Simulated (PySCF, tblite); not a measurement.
# C3H12BBrSi2: geometry, infrared bands and NMR shifts

Wanted: the infrared bands and NMR shifts of C3H12BBrSi2 (`C[SiH2][Si@H](Br)B(C)C`), by calculation.

The runs use tblite 0.8.0 and PySCF 2.14.0, with density-fitted response routines of our own; the level of theory stands in each step. All values are computed, except where a source is named. Atoms count from 0, in the outputs and in this text.

## Step 1: Starting geometry

19 atoms, charge 0, multiplicity 1; geometry from: force field or distance geometry start.

Bonds of the start (Å): C0–Si1 1.88, Si1–Si2 2.21, Si2–Br3 2.27, Si2–B4 1.95, B4–C5 1.59, B4–C6 1.59, C0–H7 1.11, C0–H8 1.11, C0–H9 1.12, Si1–H10 1.47, Si1–H11 1.46, Si2–H12 1.46, C5–H13 1.11, C5–H14 1.11, C5–H15 1.12, C6–H16 1.12, C6–H17 1.10, C6–H18 1.11.

## Step 2: Optimising the geometry with GFN2-xTB

The job: settings as JSON, then the geometry in Å.

```
{"job": {"kind": "relax", "xc": "GFN2-xTB", "basis": "xTB"}, "charge": 0, "multiplicity": 1}
C      2.443500    -0.443800     0.852500
Si     1.950900     0.898500    -0.368900
Si     0.128100     0.253400    -1.449300
Br    -0.564100     1.925100    -2.824600
B     -1.274800    -0.137100    -0.149200
C     -1.885300    -1.602300    -0.086300
C     -1.774900     0.995700     0.841700
H      3.354100    -0.126800     1.406200
H      2.638400    -1.387500     0.305600
H      1.601500    -0.600800     1.577700
H      1.674500     2.137400     0.369400
H      3.045900     1.108400    -1.315100
H      0.405200    -0.947300    -2.232000
H     -2.338700    -1.859900    -1.061300
H     -1.072900    -2.316400     0.143600
H     -2.654000    -1.657500     0.724600
H     -1.582900     0.672900     1.892600
H     -1.239800     1.939500     0.655900
H     -2.864500     1.157700     0.709600
```

Started as:

```
$ OMP_NUM_THREADS=1 python probes_run.py task.json out
```

The driver reads the jobs from task.json and runs them one after another.

The program printed:

```text
step      E/eV     max force
  0    -579.94224    1.586
  1    -580.08305    0.701
  2    -580.17073    0.466
  3    -580.19478    0.420
  4    -580.22245    0.358
  5    -580.24266    0.315
  6    -580.26183    0.287
  7    -580.27600    0.402
  8    -580.28912    0.399
  9    -580.29903    0.261
 10    -580.30556    0.164
 11    -580.30906    0.149
 12    -580.31106    0.143
 13    -580.31250    0.085
 14    -580.31360    0.082
 15    -580.31464    0.102
 16    -580.31576    0.123
 17    -580.31683    0.094
 18    -580.31769    0.093
 19    -580.31842    0.083
 20    -580.31916    0.069
 21    -580.31991    0.083
 22    -580.32053    0.070
 23    -580.32101    0.068
 24    -580.32145    0.068
 25    -580.32195    0.058
 26    -580.32244    0.070
 27    -580.32288    0.077
 28    -580.32332    0.076
 29    -580.32386    0.075
 30    -580.32448    0.070
 31    -580.32498    0.054
 32    -580.32534    0.040
 33    -580.32566    0.043
 34    -580.32605    0.068
 35    -580.32652    0.077
 36    -580.32694    0.058
 37    -580.32726    0.041
 38    -580.32760    0.054
 39    -580.32805    0.084
 40    -580.32863    0.095
 41    -580.32921    0.074
 42    -580.32973    0.059
 43    -580.33024    0.064
 44    -580.33088    0.098
 45    -580.33160    0.100
 46    -580.33216    0.062
 47    -580.33250    0.037
 48    -580.33277    0.045
 49    -580.33315    0.082
 50    -580.33378    0.111
 51    -580.33457    0.109
 52    -580.33523    0.066
 53    -580.33562    0.051
 54    -580.33586    0.037
 55    -580.33605    0.043
 56    -580.33622    0.036
 57    -580.33634    0.028
 58    -580.33645    0.034
 59    -580.33661    0.037
 60    -580.33684    0.052
 61    -580.33710    0.057
 62    -580.33734    0.052
 63    -580.33753    0.043
 64    -580.33772    0.034
 65    -580.33790    0.035
 66    -580.33808    0.045
 67    -580.33828    0.046
 68    -580.33850    0.037
 69    -580.33875    0.039
 70    -580.33895    0.031
 71    -580.33910    0.031
 72    -580.33924    0.031
 73    -580.33942    0.038
 74    -580.33964    0.047
 75    -580.33985    0.037
 76    -580.34003    0.032
 77    -580.34022    0.035
 78    -580.34043    0.034
 79    -580.34061    0.030
 80    -580.34071    0.023
 81    -580.34078    0.020
 82    -580.34088    0.026
 83    -580.34106    0.048
 84    -580.34132    0.053
 85    -580.34157    0.040
 86    -580.34169    0.024
 87    -580.34175    0.017
 88    -580.34181    0.020
 89    -580.34191    0.031
 90    -580.34202    0.038
 91    -580.34213    0.031
 92    -580.34224    0.025
 93    -580.34235    0.026
 94    -580.34245    0.020
 95    -580.34252    0.019
 96    -580.34257    0.016
 97    -580.34263    0.025
 98    -580.34275    0.036
 99    -580.34294    0.039
100    -580.34316    0.041
101    -580.34334    0.030
102    -580.34348    0.032
103    -580.34364    0.031
104    -580.34388    0.037
105    -580.34418    0.040
106    -580.34443    0.031
107    -580.34465    0.029
108    -580.34485    0.037
109    -580.34499    0.041
110    -580.34515    0.031
111    -580.34524    0.021
112    -580.34533    0.022
113    -580.34540    0.023
114    -580.34557    0.033
115    -580.34578    0.037
116    -580.34603    0.027
117    -580.34624    0.032
118    -580.34642    0.029
119    -580.34655    0.026
120    -580.34665    0.022
121    -580.34672    0.019
122    -580.34680    0.022
123    -580.34693    0.024
124    -580.34709    0.037
125    -580.34731    0.047
126    -580.34760    0.062
127    -580.34798    0.058
128    -580.34840    0.046
129    -580.34874    0.042
130    -580.34897    0.046
131    -580.34913    0.047
132    -580.34927    0.036
133    -580.34942    0.028
134    -580.34955    0.032
135    -580.34969    0.030
136    -580.34982    0.022
137    -580.34992    0.025
138    -580.35000    0.024
139    -580.35008    0.027
140    -580.35016    0.021
141    -580.35022    0.014
142    -580.35026    0.015
143    -580.35030    0.018
144    -580.35035    0.021
145    -580.35042    0.027
146    -580.35052    0.026
147    -580.35064    0.029
148    -580.35077    0.029
149    -580.35093    0.033
150    -580.35119    0.040
151    -580.35158    0.043
152    -580.35202    0.044
153    -580.35243    0.049
154    -580.35268    0.071
155    -580.35298    0.036
156    -580.35326    0.034
157    -580.35365    0.036
158    -580.35393    0.033
159    -580.35419    0.034
160    -580.35444    0.036
161    -580.35467    0.036
162    -580.35486    0.037
163    -580.35502    0.037
164    -580.35517    0.026
165    -580.35537    0.029
166    -580.35547    0.023
167    -580.35556    0.017
168    -580.35563    0.015
169    -580.35567    0.015
170    -580.35573    0.015
171    -580.35580    0.016
172    -580.35585    0.018
173    -580.35589    0.013
174    -580.35592    0.015
175    -580.35595    0.016
176    -580.35597    0.013
177    -580.35600    0.013
178    -580.35604    0.014
179    -580.35609    0.025
180    -580.35618    0.035
181    -580.35632    0.039
182    -580.35648    0.034
183    -580.35666    0.030
184    -580.35681    0.046
185    -580.35700    0.041
186    -580.35719    0.033
187    -580.35747    0.055
188    -580.35764    0.039
189    -580.35787    0.047
190    -580.35824    0.063
191    -580.35861    0.053
192    -580.35898    0.064
193    -580.35951    0.085
194    -580.35995    0.047
195    -580.36031    0.075
196    -580.36062    0.079
197    -580.36096    0.035
198    -580.36114    0.025
199    -580.36139    0.025
200    -580.36154    0.031
201    -580.36175    0.035
202    -580.36179    0.060
203    -580.36201    0.044
204    -580.36213    0.027
205    -580.36222    0.018
206    -580.36229    0.015
207    -580.36234    0.014
208    -580.36240    0.010
209    -580.36243    0.012
210    -580.36245    0.008
```

Step by step: (not every step is listed)

```
step  energy from step 0 (eV)  largest force (eV/Å)
   0                   0.0000                1.5865
   1                  -0.1408                0.7012
   2                  -0.2285                0.4659
   3                  -0.2525                0.4201
   4                  -0.2802                0.3580
   5                  -0.3004                0.3155
   6                  -0.3196                0.2867
   7                  -0.3338                0.4025
   8                  -0.3469                0.3986
  27                  -0.3806                0.0768
  46                  -0.3899                0.0617
  65                  -0.3957                0.0351
  84                  -0.3991                0.0530
 103                  -0.4014                0.0312
 122                  -0.4046                0.0222
 141                  -0.4080                0.0143
 160                  -0.4122                0.0356
 179                  -0.4139                0.0248
 198                  -0.4189                0.0249
 205                  -0.4200                0.0182
 206                  -0.4201                0.0151
 207                  -0.4201                0.0136
 208                  -0.4202                0.0099
 209                  -0.4202                0.0124
 210                  -0.4202                0.0085
```

Close pairs (by a distance rule), those that changed most:

```
   bond  before (Å)  after (Å)  change (Å)
Si1–Si2       2.215      2.334      +0.119
  C0–H9       1.122      1.087      -0.035
 C5–H15       1.119      1.089      -0.030
  C0–H7       1.112      1.085      -0.027
 C6–H16       1.116      1.094      -0.022
  C0–H8       1.108      1.087      -0.021
 C6–H18       1.109      1.089      -0.021
 C0–Si1       1.880      1.898      +0.018
```

The final coordinates are the input of the step that follows.

## Step 3: Infrared spectrum with GFN2-xTB

The job: settings as JSON, then the geometry in Å.

```
{"job": {"kind": "ir", "xc": "GFN2-xTB", "basis": "xTB"}, "charge": 0, "multiplicity": 1}
C      2.494413    -0.728584     0.774953
Si     2.176769     0.781676    -0.330093
Si     0.084600     0.487533    -1.321505
Br    -0.399541     2.492068    -2.301669
B     -1.392679    -0.036642    -0.147141
C     -1.549841    -1.557248     0.231595
C     -2.348064     1.034596     0.490198
H      3.471369    -0.665281     1.243170
H      2.467146    -1.653568     0.205046
H      1.758266    -0.807988     1.570883
H      2.226970     1.987017     0.509462
H      3.266017     0.888225    -1.308662
H      0.234511    -0.312966    -2.551922
H     -2.041951    -2.071901    -0.596876
H     -0.598779    -2.072003     0.369718
H     -2.161333    -1.737979     1.113968
H     -1.822502     1.500007     1.328802
H     -2.601916     1.853362    -0.183078
H     -3.273258     0.628926     0.895688
```

The program printed:

```text
mode    cm-1     km/mol
  1      23.6      0.21
  2      30.2      0.41
  3      47.2      1.49
  4      60.4      0.26
  5      72.7      4.82
  6      86.0      5.61
  7     100.3      5.07
  8     140.9      0.24
  9     149.3      0.25
 10     214.3      0.76
 11     284.4     11.56
 12     310.4      1.54
 13     356.2     13.80
 14     384.6     11.36
 15     447.3     21.60
 16     542.5      1.63
 17     551.4     35.41
 18     585.1    188.81
 19     643.8    304.25
 20     679.5      1.73
 21     694.7    185.81
 22     746.5     65.64
 23     793.2    185.30
 24     819.7     25.13
 25     825.7    163.88
 26     831.2    191.52
 27     841.5      6.13
 28     882.9      4.12
 29    1105.8    104.96
 30    1125.1     74.54
 31    1378.8      4.30
 32    1386.1     53.66
 33    1392.6     20.19
 34    1467.9      4.68
 35    1481.4      4.08
 36    1491.8      5.79
 37    1497.3      1.03
 38    1498.1      0.28
 39    1502.8      0.96
 40    2142.0    191.23
 41    2202.5    379.26
 42    2214.2    197.31
 43    2963.0     10.32
 44    2975.7     17.09
 45    3002.3     28.21
 46    3010.6     29.00
 47    3021.3     12.08
 48    3023.8     59.62
 49    3024.4     16.08
 50    3028.1     25.46
 51    3047.4     16.16
```

Which atoms move in the most intense modes:

```csv
cm⁻¹,km/mol,atoms
585,188.8,"H12 62 %, Si2 14 %, H11 14 %"
644,304.2,"H10 40 %, H11 33 %"
695,185.8,H12 88 %
793,185.3,"H10 45 %, H11 43 %"
831,191.5,"B4 19 %, H13 14 %, H16 13 %"
2142,191.2,H12 95 %
2202,379.3,H10 88 %
2214,197.3,H11 91 %
```

## Step 4: NMR shieldings: PBE0/pcSseg-1

The job, as its differences from that of step 3:

```diff
@@ -1,2 +1,2 @@
-{"job": {"kind": "ir", "xc": "GFN2-xTB", "basis": "xTB"}, "charge": 0, "multiplicity": 1}
+{"job": {"kind": "nmr", "xc": "PBE0", "basis": "pcSseg-1"}, "charge": 0, "multiplicity": 1}
 C      2.494413    -0.728584     0.774953
```

Level: GIAO PBE0/pcSseg-1 NMR shielding, non-relativistic, gas phase.

The program printed:

```text
coarse grid: 70544 points
cycle   1  E = -3298.4673589226  dE = -9.638e-01  |g| = 8.326e-01  |ddm| = 3.866e+00
cycle   2  E = -3298.4561694692  dE =  1.119e-02  |g| = 6.230e-01  |ddm| = 9.383e-01
cycle   3  E = -3298.5373155816  dE = -8.115e-02  |g| = 1.530e-01  |ddm| = 6.472e-01
cycle   4  E = -3298.5435633291  dE = -6.248e-03  |g| = 2.296e-02  |ddm| = 1.722e-01
cycle   5  E = -3298.5436413299  dE = -7.800e-05  |g| = 5.504e-03  |ddm| = 2.599e-02
cycle   6  E = -3298.5436491063  dE = -7.776e-06  |g| = 1.174e-03  |ddm| = 5.883e-03
final grid: 146224 points
cycle   7  E = -3298.5436700104  dE = -1.068e-08  |g| = 1.299e-03  |ddm| = 3.122e-03
cycle   8  E = -3298.5436698596  dE =  1.508e-07  |g| = 1.498e-03  |ddm| = 2.306e-03
cycle   9  E = -3298.5436704243  dE = -5.646e-07  |g| = 5.804e-05  |ddm| = 1.283e-03
cycle  10  E = -3298.5436704253  dE = -1.053e-09  |g| = 1.521e-05  |ddm| = 1.162e-04
cycle  11  E = -3298.5436704253  dE = -3.001e-11  |g| = 2.697e-06  |ddm| = 1.599e-05
converged SCF energy = -3298.5436704253

GIAO shielding tensors (ppm)
atom      isotropic    diamagn.    paramagn.     s11        s22        s33       span
  0 C      194.876     254.282     -59.406    188.342    196.773    199.512     11.169
  1 Si     417.600     880.182    -462.581    390.223    401.906    460.671     70.448
  2 Si     381.679     879.802    -498.123    290.508    379.483    475.044    184.535
  3 Br    2878.473    3125.223    -246.750   2751.779   2887.974   2995.666    243.887
  4 B       -8.321     195.521    -203.842    -82.392    -68.334    125.763    208.155
  5 C      164.302     254.164     -89.862    135.359    173.571    183.976     48.617
  6 C      162.616     252.353     -89.737    134.055    173.850    179.943     45.888
  7 H       31.383      28.024       3.358     26.067     27.967     40.114     14.047
  8 H       31.666      31.546       0.120     27.408     29.508     38.081     10.672
  9 H       31.908      33.480      -1.572     27.131     30.454     38.140     11.009
 10 H       27.648      29.641      -1.993     24.088     26.887     31.968      7.880
 11 H       27.500      28.962      -1.462     23.647     26.271     32.583      8.936
 12 H       26.092      29.345      -3.254     21.125     25.471     31.680     10.555
 13 H       30.609      29.949       0.660     26.535     29.141     36.150      9.615
 14 H       30.202      33.376      -3.174     25.976     30.142     34.490      8.513
 15 H       30.028      31.396      -1.369     26.473     28.891     34.719      8.245
 16 H       30.704      31.373      -0.669     26.529     30.053     35.528      8.999
 17 H       29.107      30.408      -1.302     23.121     30.394     33.805     10.684
 18 H       30.038      29.903       0.135     26.281     28.764     35.070      8.789
```

It took 51 s on 1 thread of Arm Neoverse V1, shared host; peak memory 0.93 GiB.

Shifts follow as δ = σ(reference) − σ, with reference shieldings (ppm) from runs at the same level and on the same kind of geometry: ¹H TMS 31.72, ¹³C TMS 186.9, ²⁹Si TMS 349.2, ¹¹B BF3·OEt2 100.1, ⁷⁹Br HBr 2622. The references are single molecules in the gas phase. Atoms listed in one row are averaged.

```
                       atoms                                environment  σ (ppm)  δ (ppm)  δ scaled to CDCl3
                      C5, C6                  methyl carbon bonded to B    163.5     23.5               21.0
                          C0                 methyl carbon bonded to Si    194.9     -8.0               -9.7
                         H12  hydrogen on a silicon bonded to B, Br, Si    26.09     5.63                  –
                         H11      hydrogen on a silicon bonded to C, Si    27.50     4.22                  –
                         H10      hydrogen on a silicon bonded to C, Si    27.65     4.07                  –
H13, H14, H15, H16, H17, H18    hydrogen on a methyl carbon bonded to B    30.11     1.60               1.62
                  H7, H8, H9   hydrogen on a methyl carbon bonded to Si    31.65     0.06               0.17
                         Si2             silicon bonded to B, Br, Si, H    381.7    -32.5                  –
                         Si1               silicon bonded to C, Si, 2 H    417.6    -68.4                  –
                         Br3                       bromine bonded to Si     2878     -256                  –
                          B4                    boron bonded to 2 C, Si     -8.3    108.4                  –
```

The scaled column applies a straight-line fit of computed shieldings to shifts measured in CDCl3, with any fitted terms for Cl, Br or S neighbours (root-mean-square error 0.16 ppm for H, 1.9 ppm for C).

Charges from the same density, by scheme (e):

| atoms | Mulliken | IAO | Hirshfeld | ESP fit |
| --- | --- | --- | --- | --- |
| C0 | -0.64 | -0.71 | -0.21 | -0.55 |
| Si1 | 0.37 | 0.49 | 0.25 | 0.62 |
| Si2 | 0.39 | 0.41 | 0.19 | -0.39 |
| Br3 | -0.40 | -0.30 | -0.15 | -0.17 |
| B4 | 0.11 | 0.09 | 0.13 | 0.82 |
| C5, C6 | -0.50 | -0.56 | -0.19 | -0.74 |

Mayer bond orders: C0–Si1 0.93, Si1–Si2 0.90, Si2–Br3 0.86, Si2–B4 0.90, B4–C5 1.05, B4–C6 1.09.

## Step 5: Summary of results

| quantity | value |
| --- | --- |
| strongest single infrared mode (GFN2-xTB) | 2202 cm⁻¹, 379 km/mol |
| zero-point energy (GFN2-xTB) | 87.4 kcal/mol |
| ¹³C shifts against TMS (PBE0/pcSseg-1, means over atoms taken as alike) | 23.5, -8.0 ppm |
| ¹H shifts against TMS (PBE0/pcSseg-1, means over atoms taken as alike) | 5.63, 4.22, 4.07, 1.60, 0.06 ppm |
| ²⁹Si shifts against TMS (PBE0/pcSseg-1) | -32.5, -68.4 ppm |
| ⁷⁹Br shifts against HBr (PBE0/pcSseg-1) | -256 ppm |
| ¹¹B shifts against BF3·OEt2 (PBE0/pcSseg-1) | 108.4 ppm |

**Reading.** Over 210 steps the energy fell by 0.420 eV; of the close pairs, Si1–Si2 changed most, 2.215 to 2.334 Å. All 51 modes are real, so the xTB geometry is a minimum. The strongest single mode, at 2202 cm⁻¹, moves mainly H10. GFN2-xTB is a fitted tight-binding method: band positions and strengths are rough. Its intensities can rank the bands wrongly. At PBE0/pcSseg-1: Shielding is most anisotropic at Br3 (span 244 ppm, paramagnetic term -247 ppm). Spin-orbit coupling is left out, which matters for shieldings and couplings at and beside the heavy atoms.
